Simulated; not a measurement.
# CaH3Pd: the cost of one run

Program: an electronic-structure code. Level of theory: DFT PBE, scalar-relativistic, plane waves, PAW. These are calculated values, not measurements.

## Step 1: The starting structure

It takes space group Pm-3m (No. 221, cubic). Conventional cell: a = 3.707 Å, b = 3.707 Å, c = 3.707 Å, α = 90.00°, β = 90.00°, γ = 90.00°. Ca (site symmetry m-3m) has 12 H at 2.62 Å in its first shell of neighbours. Around H (site symmetry 4/mmm) lie 2 Pd at 1.85 Å and 4 Ca at 2.62 Å. Pd (site symmetry m-3m) has 6 H at 1.85 Å in its first shell of neighbours.

Coordinates:

```
CELL_PARAMETERS angstrom
3.70672 0.00000 0.00000
0.00000 3.70672 0.00000
0.00000 0.00000 3.70672
ATOMIC_POSITIONS crystal
Ca 0.50000 0.50000 0.50000
H 0.50000 0.00000 0.00000
H 0.00000 0.50000 0.00000
H 0.00000 0.00000 0.50000
Pd 0.00000 0.00000 0.00000
```

This is candidate A: structure listed in a database for this formula (Pm-3m, No. 221).

(A quick probe on a coarse mesh, which set the mesh and smearing, is not shown.)

## Step 3: Relaxing cell and atoms (candidate A)

input.yaml reads:

```yaml
crystal:
  lattice:
    - [3.70671619, 0.0, 0.0]
    - [0.0, 3.70671619, 0.0]
    - [0.0, 0.0, 3.70671619]
  atoms:
    - { symbol: Ca, position: [0.5, 0.5, 0.5] }
    - { symbol: H, position: [0.5, 0.0, 0.0] }
    - { symbol: H, position: [0.0, 0.5, 0.0] }
    - { symbol: H, position: [0.0, 0.0, 0.5] }
    - { symbol: Pd, position: [0.0, 0.0, 0.0] }
basis:
  ecutwfc: 420
kpoints:
  mp_grid: { grid: [10, 10, 10] }
hamiltonian:
  xc: pbe
scf:
  occupations: { method: gaussian, width: 0.1 }
output:
  forces: true
  stress: true
  eigenvalues: true
relax:
  adjacent_minimum: "off"
  f_tol: 0.01
  max_steps: 80
  cell: { stress_tol: 0.05 }
```

Started as:

```console
$ dft run input.yaml --threads 1 --pin off --max-ram 2560MiB --backend cpu --events-out ev --progress --plain --runs-dir out
```

What time and memory should one allow on 1 thread of Arm Neoverse V2, shared host?

About 14 s, with a peak of 0.34 GiB.
